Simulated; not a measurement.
# CO2 (CO2-III): the structure under pressure, part 2 of 4

The task, for CO2 (CO2-III): follow the structure under pressure.

DFT PBE, scalar-relativistic, plane waves, PAW.

### Step 3. Cell and atoms relaxed at 20 GPa

It takes the final geometry of step 2.

input.yaml

```yaml
crystal:
  lattice:
    - [2.3985318213, -2.1906621954, 0.0]
    - [2.3985318213, 2.1906621954, 0.0]
    - [0.0, 0.0, 6.0854229291]
  atoms:
    - { symbol: C, position: [0.0, 0.0, 0.0] }
    - { symbol: C, position: [0.5, 0.5, 0.5] }
    - { symbol: O, position: [0.7872652821, 0.2127347179, 0.1145553771] }
    - { symbol: O, position: [0.2127347179, 0.7872652821, 0.8854446229] }
    - { symbol: O, position: [0.7127347179, 0.2872652821, 0.6145553771] }
    - { symbol: O, position: [0.2872652821, 0.7127347179, 0.3854446229] }
scf:
  occupations: { method: fixed }
output:
  forces: true
  stress: true
  eigenvalues: true
hamiltonian:
  xc: pbe
basis:
  ecutwfc: 600
kpoints:
  mp_grid: { grid: [6, 6, 5] }
relax:
  f_tol: 0.003
  max_steps: 60
  cell: { stress_tol: 0.03, p_target: 20 }
```

Launch:

```bash
$ dft run input.yaml --threads 3 --pin off --max-ram 8192MiB --backend cpu --events-out ev --progress --plain --runs-dir out
```

The log of the run:

```text
Warning: RAYON_NUM_THREADS=3 ignored (pool sized by the plan → 3); use --threads N
Engine: dft, aarch64-unknown-linux-gnu
Pseudopotentials: kind: paw
Pseudopotential: C, paw, valence charge 4, recommended cutoff 420 eV (normal), C.paw
Pseudopotential: O, paw, valence charge 6, recommended cutoff 420 eV (normal), O.paw
Functional definition: PBE
  parameter kappa = 0.804
  parameter beta = 0.06672455060314922
  exchange = pbe_x(kappa = kappa, mu = beta*pi^2/3)
  correlation = pbe_c(beta = beta)
Crystal: 6 atoms, lattice volume = 63.950 Å³
Basis set: ecut = 600 eV, 2149 PW (Γ), exchange–correlation on 54×54×100 points (8 copies of the dense FFT grid, shifted against one another)
Bands: 22, of which v1, the nominal top of the filled ones, is band 16 counted from 1 (15 counted from 0)
Symmetry: 8 space group operations
Space group: Cmce (ITA 64), of the structure as read, at distance tolerance 4.0e-5 Å
k-points: 39 of 180
Non-local potential: C, projectors of the file, l = 0: 2, l = 1: 2, l = 2: 1
Non-local potential: O, projectors of the file, l = 0: 2, l = 1: 2, l = 2: 1
PAW form: soft (Blöchl's): semilocal exchange-correlation on the pseudo side does not see the compensation charge
PAW one-centre angular grid: C, 110 points (default); XC on 64 Gauss nodes
PAW one-centre angular grid: O, 110 points (default); XC on 64 Gauss nodes
Initial density: superposition of atomic densities (neutral atoms: chi_scale 0, normalization atom), corrected by the library's trained network
Initial wavefunctions: pseudopotential atomic-orbital guess
Functional: x = pbe(κ = 0.804, μ = 0.2195149727645171), c = pbe(β = 0.06672455060314922)
SCF iter   1: F=—  HF=-2769.113429 eV  |F-HF|=—  |Δ(HF+E_count)|=         —  Δρ=6.75e-3  dr2=1.84e-2  ethr=1.77e-3  ⟨swp⟩=4.0  Hψ=3568  notcnv=0  defer=88
preconditioner: auto → none  [insulator: Δε(μ)=6.213 eV  Ē_g=16.434 eV  n_scr=16 (ndim 8)  ℏωp=26.3 eV  f_vac=0.010  ε∞_Penn≈3.6]
SCF iter   2: F=—  HF=-2769.112163 eV  |F-HF|=—  |Δ(HF+E_count)|=   1.27e-3  Δρ=3.59e-3  dr2=5.49e-3  ethr=5.75e-5  ⟨swp⟩=2.2  Hψ=1807  notcnv=0  defer=153
SCF iter   3: F=—  HF=-2769.111354 eV  |F-HF|=—  |Δ(HF+E_count)|=   8.09e-4  Δρ=1.41e-3  dr2=3.98e-4  ethr=1.72e-5  ⟨swp⟩=2.0  Hψ=1430  notcnv=0  defer=155
SCF iter   4: F=—  HF=-2769.111851 eV  |F-HF|=—  |Δ(HF+E_count)|=   4.97e-4  Δρ=3.53e-4  dr2=1.98e-5  ethr=1.24e-6  ⟨swp⟩=2.5  Hψ=1414  notcnv=0  defer=151
SCF iter   5: F=—  HF=-2769.111869 eV  |F-HF|=—  |Δ(HF+E_count)|=   1.86e-5  Δρ=4.57e-5  dr2=3.31e-7  ethr=6.18e-8  ⟨swp⟩=2.5  Hψ=1484  notcnv=0  defer=60
SCF iter   6: F=-2769.111870 eV  HF=-2769.111870 eV  |F-HF|=1.95e-9  |Δ(HF+E_count)|=   1.06e-6  Δρ=8.85e-6  dr2=1.93e-8  ethr=3.13e-10  ⟨swp⟩=10.6  Hψ=4583  notcnv=0
SCF 1 converged in 6 iterations: F = -2769.111870 eV  dr2 = 1.93e-8
relax step   1: F+E_penalty+E_count = -2769.11187021 eV  Δ(F+E_penalty+E_count) = +0.000e0 eV  max|allowed force component| = 1.961e-4 eV/Å  Δτ_max = 0.0000 Å  P = +10.015 GPa  Ω = 63.950 Å³  (6 SCF iters, dr2 threshold 1.00e-7 eV, accepted)
Crystal: 6 atoms, lattice volume = 56.025 Å³
Basis set: ecut = 600 eV, 1863 PW (Γ), exchange–correlation on 54×54×100 points (8 copies of the dense FFT grid, shifted against one another)
Initial density: handed on by an earlier stage of this run
Initial wavefunctions: those handed on with the density
iter 1 solved again at ethr=3.43e-4 eV; its pass at ethr=3.10e-3 eV (dr2=1.10e-1 eV) is discarded
SCF iter   1: F=—  HF=-2768.449062 eV  |F-HF|=—  |Δ(HF+E_count)|=         —  Δρ=1.66e-2  dr2=1.05e-1  ethr=3.43e-4  ⟨swp⟩=1.5  Hψ=4269  notcnv=0  defer=90
preconditioner: auto → none  [insulator: Δε(μ)=5.773 eV  Ē_g=16.814 eV  n_scr=16 (ndim 8)  ℏωp=28.1 eV  f_vac=0.000  ε∞_Penn≈3.8]
SCF iter   2: F=—  HF=-2768.422630 eV  |F-HF|=—  |Δ(HF+E_count)|=   2.64e-2  Δρ=8.81e-3  dr2=1.65e-2  ethr=3.28e-4  ⟨swp⟩=2.0  Hψ=1490  notcnv=0  defer=148
SCF iter   3: F=—  HF=-2768.419806 eV  |F-HF|=—  |Δ(HF+E_count)|=   2.82e-3  Δρ=3.60e-3  dr2=4.30e-3  ethr=5.15e-5  ⟨swp⟩=2.0  Hψ=1484  notcnv=0  defer=154
SCF iter   4: F=—  HF=-2768.419186 eV  |F-HF|=—  |Δ(HF+E_count)|=   6.20e-4  Δρ=1.03e-3  dr2=1.43e-4  ethr=1.34e-5  ⟨swp⟩=2.0  Hψ=1337  notcnv=0  defer=156
SCF iter   5: F=—  HF=-2768.419251 eV  |F-HF|=—  |Δ(HF+E_count)|=   6.45e-5  Δρ=1.35e-4  dr2=3.21e-6  ethr=4.48e-7  ⟨swp⟩=2.3  Hψ=1369  notcnv=0  defer=100
SCF iter   6: F=-2768.419252 eV  HF=-2768.419252 eV  |F-HF|=1.60e-7  |Δ(HF+E_count)|=   1.48e-6  Δρ=2.40e-5  dr2=2.42e-7  ethr=1.87e-9  ⟨swp⟩=10.2  Hψ=4726  notcnv=0
SCF 2 converged in 6 iterations: F = -2768.419252 eV  dr2 = 2.42e-7
relax step   2: F+E_penalty+E_count = -2768.41925196 eV  Δ(F+E_penalty+E_count) = +6.926e-1 eV  max|allowed force component| = 4.310e-2 eV/Å  Δτ_max = 0.0447 Å  P = +19.313 GPa  Ω = 56.025 Å³  energy of the carried Pulay correction = +2.399e-3 eV  (6 SCF iters, dr2 threshold 6.00e-7 eV, accepted)
Crystal: 6 atoms, lattice volume = 55.351 Å³
Basis set: ecut = 600 eV, 1843 PW (Γ), exchange–correlation on 54×54×100 points (8 copies of the dense FFT grid, shifted against one another)
iter 1 solved again at ethr=3.49e-6 eV; its pass at ethr=3.10e-3 eV (dr2=1.12e-3 eV) is discarded
SCF iter   1: F=—  HF=-2768.337774 eV  |F-HF|=—  |Δ(HF+E_count)|=         —  Δρ=1.61e-3  dr2=1.04e-3  ethr=3.49e-6  ⟨swp⟩=2.0  Hψ=4307  notcnv=0  defer=123
preconditioner: auto → none  [insulator: Δε(μ)=5.632 eV  Ē_g=16.792 eV  n_scr=16 (ndim 8)  ℏωp=28.2 eV  f_vac=0.000  ε∞_Penn≈3.8]
SCF iter   2: F=—  HF=-2768.337524 eV  |F-HF|=—  |Δ(HF+E_count)|=   2.49e-4  Δρ=8.12e-4  dr2=1.48e-4  ethr=3.24e-6  ⟨swp⟩=2.0  Hψ=1483  notcnv=0  defer=155
SCF iter   3: F=—  HF=-2768.337526 eV  |F-HF|=—  |Δ(HF+E_count)|=   1.41e-6  Δρ=3.39e-4  dr2=4.35e-5  ethr=4.63e-7  ⟨swp⟩=2.0  Hψ=1386  notcnv=0  defer=110
SCF iter   4: F=—  HF=-2768.337521 eV  |F-HF|=—  |Δ(HF+E_count)|=   4.50e-6  Δρ=1.09e-4  dr2=1.73e-6  ethr=1.36e-7  ⟨swp⟩=3.0  Hψ=1625  notcnv=0  defer=62
SCF iter   5: F=-2768.337522 eV  HF=-2768.337522 eV  |F-HF|=2.01e-8  |Δ(HF+E_count)|=   7.65e-7  Δρ=1.09e-5  dr2=1.94e-8  ethr=1.87e-9  ⟨swp⟩=9.6  Hψ=4264  notcnv=0
SCF 3 converged in 5 iterations: F = -2768.337522 eV  dr2 = 1.94e-8
relax step   3: F+E_penalty+E_count = -2768.33752193 eV  Δ(F+E_penalty+E_count) = +8.173e-2 eV  max|allowed force component| = 2.335e-2 eV/Å  Δτ_max = 0.0051 Å  P = +20.331 GPa  Ω = 55.351 Å³  energy of the carried Pulay correction = +2.619e-3 eV  (5 SCF iters, dr2 threshold 6.00e-7 eV, accepted)
Crystal: 6 atoms, lattice volume = 55.438 Å³
iter 1 solved again at ethr=1.65e-7 eV; its pass at ethr=3.10e-3 eV (dr2=5.28e-5 eV) is discarded
SCF iter   1: F=—  HF=-2768.348625 eV  |F-HF|=—  |Δ(HF+E_count)|=         —  Δρ=3.97e-4  dr2=4.71e-5  ethr=1.65e-7  ⟨swp⟩=3.1  Hψ=4133  notcnv=0  defer=154
preconditioner: auto → none  [insulator: Δε(μ)=5.636 eV  Ē_g=16.778 eV  n_scr=16 (ndim 8)  ℏωp=28.2 eV  f_vac=0.000  ε∞_Penn≈3.8]
SCF iter   2: F=—  HF=-2768.348637 eV  |F-HF|=—  |Δ(HF+E_count)|=   1.17e-5  Δρ=1.86e-4  dr2=6.74e-6  ethr=1.47e-7  ⟨swp⟩=2.0  Hψ=1404  notcnv=0  defer=154
SCF iter   3: F=—  HF=-2768.348637 eV  |F-HF|=—  |Δ(HF+E_count)|=   2.96e-7  Δρ=8.60e-5  dr2=2.07e-6  ethr=2.11e-8  ⟨swp⟩=2.3  Hψ=1430  notcnv=0  defer=154
SCF iter   4: F=-2768.348637 eV  HF=-2768.348637 eV  |F-HF|=2.75e-9  |Δ(HF+E_count)|=   2.56e-8  Δρ=2.52e-5  dr2=1.09e-7  ethr=1.87e-9  ⟨swp⟩=7.0  Hψ=4689  notcnv=0
SCF 4 converged in 4 iterations: F = -2768.348637 eV  dr2 = 1.09e-7
relax step   4: F+E_penalty+E_count = -2768.34863731 eV  Δ(F+E_penalty+E_count) = -1.112e-2 eV  max|allowed force component| = 8.434e-3 eV/Å  Δτ_max = 0.0004 Å  P = +20.092 GPa  Ω = 55.438 Å³  energy of the carried Pulay correction = +2.590e-3 eV  (4 SCF iters, dr2 threshold 6.00e-7 eV, accepted)
Crystal: 6 atoms, lattice volume = 55.440 Å³
Basis set: ecut = 600 eV, 1835 PW (Γ), exchange–correlation on 54×54×100 points (8 copies of the dense FFT grid, shifted against one another)
iter 1 solved again at ethr=1.24e-6 eV; its pass at ethr=3.10e-3 eV (dr2=3.98e-4 eV) is discarded
SCF iter   1: F=—  HF=-2768.348805 eV  |F-HF|=—  |Δ(HF+E_count)|=         —  Δρ=1.32e-3  dr2=3.79e-4  ethr=1.24e-6  ⟨swp⟩=2.0  Hψ=4474  notcnv=0  defer=150
preconditioner: auto → none  [insulator: Δε(μ)=5.701 eV  Ē_g=16.800 eV  n_scr=16 (ndim 8)  ℏωp=28.2 eV  f_vac=0.000  ε∞_Penn≈3.8]
SCF iter   2: F=—  HF=-2768.348774 eV  |F-HF|=—  |Δ(HF+E_count)|=   3.06e-5  Δρ=6.15e-4  dr2=6.23e-5  ethr=1.18e-6  ⟨swp⟩=2.0  Hψ=1371  notcnv=0  defer=117
SCF iter   3: F=—  HF=-2768.348813 eV  |F-HF|=—  |Δ(HF+E_count)|=   3.85e-5  Δρ=1.08e-4  dr2=1.82e-6  ethr=1.95e-7  ⟨swp⟩=2.0  Hψ=1410  notcnv=0  defer=83
SCF iter   4: F=—  HF=-2768.348814 eV  |F-HF|=—  |Δ(HF+E_count)|=   7.67e-7  Δρ=4.57e-5  dr2=8.58e-7  ethr=4.90e-10  ⟨swp⟩=10.1  Hψ=4627  notcnv=0
SCF iter   5: F=-2768.348813 eV  HF=-2768.348813 eV  |F-HF|=5.88e-9  |Δ(HF+E_count)|=   2.17e-7  Δρ=9.46e-6  dr2=1.77e-8  ethr=4.90e-10  ⟨swp⟩=4.7  Hψ=4171  notcnv=0
SCF 5 converged in 5 iterations: F = -2768.348813 eV  dr2 = 1.77e-8
relax step   5: F+E_penalty+E_count = -2768.34881332 eV  Δ(F+E_penalty+E_count) = -1.760e-4 eV  max|allowed force component| = 1.019e-1 eV/Å  Δτ_max = 0.0023 Å  P = +20.556 GPa  Ω = 55.440 Å³  energy of the carried Pulay correction = +2.588e-3 eV  (5 SCF iters, dr2 threshold 1.57e-7 eV, rejected (line search))
Crystal: 6 atoms, lattice volume = 55.461 Å³
iter 1 solved again at ethr=4.61e-7 eV; its pass at ethr=3.10e-3 eV (dr2=1.48e-4 eV) is discarded
SCF iter   1: F=—  HF=-2768.351629 eV  |F-HF|=—  |Δ(HF+E_count)|=         —  Δρ=8.20e-4  dr2=1.76e-4  ethr=4.61e-7  ⟨swp⟩=3.0  Hψ=4303  notcnv=0  defer=146
preconditioner: auto → none  [insulator: Δε(μ)=5.654 eV  Ē_g=16.773 eV  n_scr=16 (ndim 8)  ℏωp=28.2 eV  f_vac=0.000  ε∞_Penn≈3.8]
SCF iter   2: F=—  HF=-2768.351590 eV  |F-HF|=—  |Δ(HF+E_count)|=   3.90e-5  Δρ=3.41e-4  dr2=1.99e-5  ethr=4.61e-7  ⟨swp⟩=2.4  Hψ=1351  notcnv=0  defer=143
SCF iter   3: F=—  HF=-2768.351618 eV  |F-HF|=—  |Δ(HF+E_count)|=   2.76e-5  Δρ=9.39e-5  dr2=1.70e-6  ethr=6.21e-8  ⟨swp⟩=2.0  Hψ=1411  notcnv=0  defer=63
SCF iter   4: F=—  HF=-2768.351615 eV  |F-HF|=—  |Δ(HF+E_count)|=   2.41e-6  Δρ=5.43e-5  dr2=1.27e-6  ethr=5.31e-9  ⟨swp⟩=2.0  Hψ=1404  notcnv=0  defer=60
SCF iter   5: F=—  HF=-2768.351615 eV  |F-HF|=—  |Δ(HF+E_count)|=   3.14e-7  Δρ=6.96e-6  dr2=6.51e-9  ethr=3.95e-9  ⟨swp⟩=3.0  Hψ=1706  notcnv=0  defer=60
SCF iter   6: F=—  HF=-2768.351615 eV  |F-HF|=—  |Δ(HF+E_count)|=   2.00e-9  Δρ=1.02e-6  dr2=1.54e-10  ethr=2.03e-11  ⟨swp⟩=2.5  Hψ=1419  notcnv=0  defer=60
SCF iter   7: F=-2768.351615 eV  HF=-2768.351615 eV  |F-HF|=1.82e-12  |Δ(HF+E_count)|=  7.28e-11  Δρ=8.84e-8  dr2=8.65e-13  ethr=1.00e-12  ⟨swp⟩=11.6  Hψ=5121  notcnv=0
SCF 6 converged in 7 iterations: F = -2768.351615 eV  dr2 = 8.65e-13
relax step   6: F+E_penalty+E_count = -2768.35161488 eV  Δ(F+E_penalty+E_count) = -2.978e-3 eV  max|allowed force component| = 1.608e-3 eV/Å  Δτ_max = 0.0015 Å  P = +19.998 GPa  Ω = 55.461 Å³  energy of the carried Pulay correction = +2.582e-3 eV  (7 SCF iters, accepted)
Crystal: 6 atoms, lattice volume = 55.457 Å³
iter 1 solved again at ethr=1.31e-7 eV; its pass at ethr=3.10e-3 eV (dr2=4.20e-5 eV) is discarded
SCF iter   1: F=—  HF=-2768.351244 eV  |F-HF|=—  |Δ(HF+E_count)|=         —  Δρ=4.77e-4  dr2=4.81e-5  ethr=1.31e-7  ⟨swp⟩=3.0  Hψ=4299  notcnv=0  defer=150
preconditioner: auto → none  [insulator: Δε(μ)=5.669 eV  Ē_g=16.772 eV  n_scr=16 (ndim 8)  ℏωp=28.2 eV  f_vac=0.000  ε∞_Penn≈3.8]
SCF iter   2: F=—  HF=-2768.351268 eV  |F-HF|=—  |Δ(HF+E_count)|=   2.41e-5  Δρ=2.27e-4  dr2=8.49e-6  ethr=1.31e-7  ⟨swp⟩=2.2  Hψ=1337  notcnv=0  defer=133
SCF iter   3: F=—  HF=-2768.351269 eV  |F-HF|=—  |Δ(HF+E_count)|=   5.49e-7  Δρ=5.21e-5  dr2=8.32e-7  ethr=2.65e-8  ⟨swp⟩=2.0  Hψ=1423  notcnv=0  defer=60
SCF iter   4: F=—  HF=-2768.351269 eV  |F-HF|=—  |Δ(HF+E_count)|=   5.37e-8  Δρ=2.59e-5  dr2=2.57e-7  ethr=2.60e-9  ⟨swp⟩=2.0  Hψ=1404  notcnv=0  defer=60
SCF iter   5: F=—  HF=-2768.351269 eV  |F-HF|=—  |Δ(HF+E_count)|=   5.17e-8  Δρ=7.46e-6  dr2=1.89e-8  ethr=8.04e-10  ⟨swp⟩=2.8  Hψ=1444  notcnv=0  defer=60
SCF iter   6: F=-2768.351269 eV  HF=-2768.351269 eV  |F-HF|=3.34e-10  |Δ(HF+E_count)|=   2.98e-9  Δρ=1.16e-6  dr2=5.09e-10  ethr=3.93e-11  ⟨swp⟩=8.1  Hψ=3778  notcnv=0
SCF 7 converged in 6 iterations: F = -2768.351269 eV  dr2 = 5.09e-10
relax step   7: F+E_penalty+E_count = -2768.35126882 eV  Δ(F+E_penalty+E_count) = +3.461e-4 eV  max|allowed force component| = 1.054e-3 eV/Å  Δτ_max = 0.0010 Å  P = +19.995 GPa  Ω = 55.457 Å³  energy of the carried Pulay correction = +2.582e-3 eV  (6 SCF iters, dr2 threshold 1.26e-8 eV, accepted)
Basis set: ecut = 600 eV, 1843 PW (Γ), exchange–correlation on 50×50×96 points (8 copies of the dense FFT grid, shifted against one another)
Initial wavefunctions: pseudopotential atomic-orbital guess (no wavefunctions were taken with the density)
iter 1 solved again at ethr=5.50e-8 eV; its pass at ethr=3.10e-3 eV (dr2=1.76e-5 eV) is discarded
SCF iter   1: F=—  HF=-2768.349195 eV  |F-HF|=—  |Δ(HF+E_count)|=         —  Δρ=2.25e-4  dr2=2.06e-6  ethr=5.50e-8  ⟨swp⟩=3.9  Hψ=6172  notcnv=0  defer=140
preconditioner: auto → none  [insulator: Δε(μ)=5.670 eV  Ē_g=16.777 eV  n_scr=16 (ndim 8)  ℏωp=28.2 eV  f_vac=0.000  ε∞_Penn≈3.8]
SCF iter   2: F=—  HF=-2768.349147 eV  |F-HF|=—  |Δ(HF+E_count)|=   4.74e-5  Δρ=1.14e-4  dr2=5.32e-7  ethr=6.44e-9  ⟨swp⟩=2.3  Hψ=1419  notcnv=0  defer=89
SCF iter   3: F=—  HF=-2768.349150 eV  |F-HF|=—  |Δ(HF+E_count)|=   2.96e-6  Δρ=1.79e-5  dr2=1.36e-7  ethr=1.66e-9  ⟨swp⟩=2.0  Hψ=1421  notcnv=0  defer=89
SCF iter   4: F=—  HF=-2768.349150 eV  |F-HF|=—  |Δ(HF+E_count)|=   3.53e-8  Δρ=2.61e-6  dr2=7.55e-10  ethr=4.25e-10  ⟨swp⟩=2.0  Hψ=1341  notcnv=0  defer=89
SCF iter   5: F=—  HF=-2768.349150 eV  |F-HF|=—  |Δ(HF+E_count)|=   1.13e-9  Δρ=7.00e-7  dr2=6.19e-11  ethr=2.36e-12  ⟨swp⟩=2.2  Hψ=1490  notcnv=0  defer=89
SCF iter   6: F=-2768.349150 eV  HF=-2768.349150 eV  |F-HF|=1.82e-12  |Δ(HF+E_count)|=  4.73e-11  Δρ=5.37e-8  dr2=5.11e-13  ethr=1.00e-12  ⟨swp⟩=11.7  Hψ=5086  notcnv=0
SCF 8 converged in 6 iterations: F = -2768.349150 eV  dr2 = 5.11e-13
relax step   8: F+E_penalty+E_count = -2768.34915040 eV  Δ(F+E_penalty+E_count) = +2.118e-3 eV  max|allowed force component| = 1.137e-3 eV/Å  Δτ_max = 0.0000 Å  P = +19.986 GPa  Ω = 55.457 Å³  stress off target by 2.25e-2 GPa  SCF on the basis re-selected at this cell (its energy is not comparable with the rows above)  (6 SCF iters)
basis re-selected at this cell: Δ(F+E_penalty+E_count) = +2.118e-3 eV, ΔP = -0.009 GPa vs the last step (what re-selecting the basis moved, of the pressure what is left beyond the Pulay correction that the steps carried, after the strain that the cell walked since its last selection, with what the two solves' SCF thresholds leave and, on support functions, any second-order correction that the steps lacked; it is no measure of the basis error at this ecutwfc). The dense FFT grid was sized anew with the basis: this SCF ran on 25×25×48 points, the steps before it on 27×27×50, so part of this shift can come from that change (see relax.cell in the input reference). This SCF's stress stands 2.25e-2 GPa from its target on what of the cell is left free (relax.cell.stress_tol is 3.00e-2 GPa) and its largest allowed force component is 1.14e-3 eV/Å (relax.f_tol is 3.00e-3 eV/Å): within both
SCF converged after 6 iterations
Free energy (F): -2768.349150 eV
Harris-Foulkes:  -2768.349150 eV  (|F-HF|=1.82e-12)
Internal energy: -2768.349150 eV  (E = F + TS)
E sigma→0 (E₀):  -2768.349150 eV
Fermi energy:    2.697940 eV
--- Per-component energies (eV) ---
  E_band       = -172.113996
  E_kinetic    = 880.610159
  E_local      = -1801.433911  (includes V_loc(G=0)·N_el)
  E_nonlocal   = 252.099158
  E_hartree    = 571.935638
  E_xc         = -385.731559
  E_vxc        = -487.971387  (∫ρ·V_xc dr)
  E_paw        = -833.215909  (= ΣΔE_a)
  E_vpaw       = -159.291751  (= ΣTr[D̂ρ^β])
  E_aug_tail   = 0.002458  (compensation charges beyond the density's cutoff)
  E_ewald      = -1452.615183
  E_smearing   = -0.000000  (= −TS)
  E_closure    = -0.000000  (closes the sum)
  Σ components = -2768.349150   (vs F -2768.349150, Δ=0.00e0)
--- Forces (eV/Å), atoms counted from 1 ---
  atom   1  C      0.00000000     0.00000000     0.00000000
  atom   2  C      0.00000000     0.00000000     0.00000000
  atom   3  O     -0.00000000     0.00098966     0.00113701
  atom   4  O      0.00000000    -0.00098966    -0.00113701
  atom   5  O      0.00000000    -0.00098966     0.00113701
  atom   6  O     -0.00000000     0.00098966    -0.00113701
  max |Σ_I F_I| component: 2.17e-19 eV/Å
--- Stress (GPa, compression-positive) ---
       19.977505       0.000000      -0.000000
        0.000000      19.991143       0.000000
       -0.000000       0.000000      19.990734
  P = ⅓ Tr σ = 19.9865 GPa (199.865 kbar)
--- Band table (eV; the first three rows and the last of 39) ---
  k-point 0: bands = ["-19.3198", "-18.6929", "-17.6047", "-17.2449", "-4.1109", "-3.2241", "-3.1285", "-1.9884", "-0.7259", "-0.6276", "-0.5953", "-0.4537", "0.6758", "0.7050", "1.3829", "1.5538", "8.3676", "9.3143", "9.6282", "9.9964", "11.5696", "13.2801"]
  k-point 1: bands = ["-19.2729", "-18.7744", "-17.5485", "-17.2662", "-4.0703", "-3.3726", "-2.9594", "-1.9333", "-0.7661", "-0.7073", "-0.6812", "-0.4917", "0.7581", "0.7923", "1.3564", "1.4733", "8.4847", "9.4574", "9.5009", "10.3390", "11.3378", "12.8861"]
  k-point 2: bands = ["-19.1414", "-18.9556", "-17.4339", "-17.3307", "-3.9228", "-3.6652", "-2.5334", "-2.0712", "-0.9268", "-0.8188", "-0.6536", "-0.5737", "0.9707", "1.0084", "1.2125", "1.2654", "8.7918", "9.1777", "9.9759", "10.7199", "11.1098", "12.0288"]
  k-point 38: bands = ["-18.2630", "-18.1795", "-17.6607", "-17.6480", "-4.4321", "-4.1955", "-3.8139", "-3.4892", "-2.2833", "-2.1940", "-1.6671", "-1.5690", "0.8718", "1.3005", "1.6678", "2.1785", "10.5892", "11.3053", "11.8347", "11.9174", "14.1333", "14.9577"]
--- Relaxed structure (7 steps of the walk, 6 accepted, 1 SCFs on fresh bases) ---
  F+E_penalty+E_count = -2768.34915040 eV   max|allowed force component| = 1.137e-3 eV/Å   (the final SCF, on the basis selected at the relaxed cell)
  cell:  # Å, volume = 55.4575 Å³
    - [2.259269978408519, -2.086877129790637, 0.0]
    - [2.259269978408519, 2.086877129790637, 0.0]
    - [0.0, 0.0, 5.881188610602673]
  atoms:
    - { symbol: C, position: [2.680815773404758e-19, -2.680815773404758e-19, 1.0095949586958007e-19] }
    - { symbol: C, position: [0.5, 0.5, 0.5000000000000001] }
    - { symbol: O, position: [0.7779419746409584, 0.22205802535904157, 0.11868252215345307] }
    - { symbol: O, position: [0.22205802535904157, 0.7779419746409584, 0.8813174778465473] }
    - { symbol: O, position: [0.7220580253590416, 0.27794197464095843, 0.6186825221534532] }
    - { symbol: O, position: [0.27794197464095843, 0.7220580253590416, 0.38131747784654696] }
```

It took 16 s on 3 threads of Arm Neoverse V1, shared host; peak memory 0.41 GiB.

The steps of the relaxation:

```
step  E - E(step 1) (eV/cell)  largest force component (eV/Å)  pressure (GPa)  volume (Å³)
   1                   0.0000                          0.0002           10.01        63.95
   2                   0.6926                          0.0431           19.31        56.03
   3                   0.7743                          0.0233           20.33        55.35
   4                   0.7632                          0.0084           20.09        55.44
   5                   0.7631                          0.1019           20.56        55.44
   6                   0.7603                          0.0016           20.00        55.46
   7                   0.7606                          0.0011           20.00        55.46
   8                   0.7627                          0.0011           19.99        55.46
```

Step 1 is the start. Step 8 repeats the geometry before it on a plane-wave basis chosen anew for that cell, so its energy need not be comparable with the rows above. Step 5 was tried and not accepted.

Lengths and angles in the start's conventional setting:

«Before» is this run's own start.

|  | before | after | change |
| --- | --- | --- | --- |
| a (Å) | 4.797 | 4.519 | -5.8 % |
| b (Å) | 4.381 | 4.174 | -4.7 % |
| c (Å) | 6.085 | 5.881 | -3.4 % |
| volume (Å³/atom) | 10.66 | 9.24 | -13.3 % |
| shortest distance (Å) | 1.164 | 1.160 | -0.3 % |
| space group (0.01 Å) | Cmce | Cmce | same |

The run keeps the 8 symmetry operations of the start, so it could not have lowered the symmetry.

(Continued in part 3 of 4.)
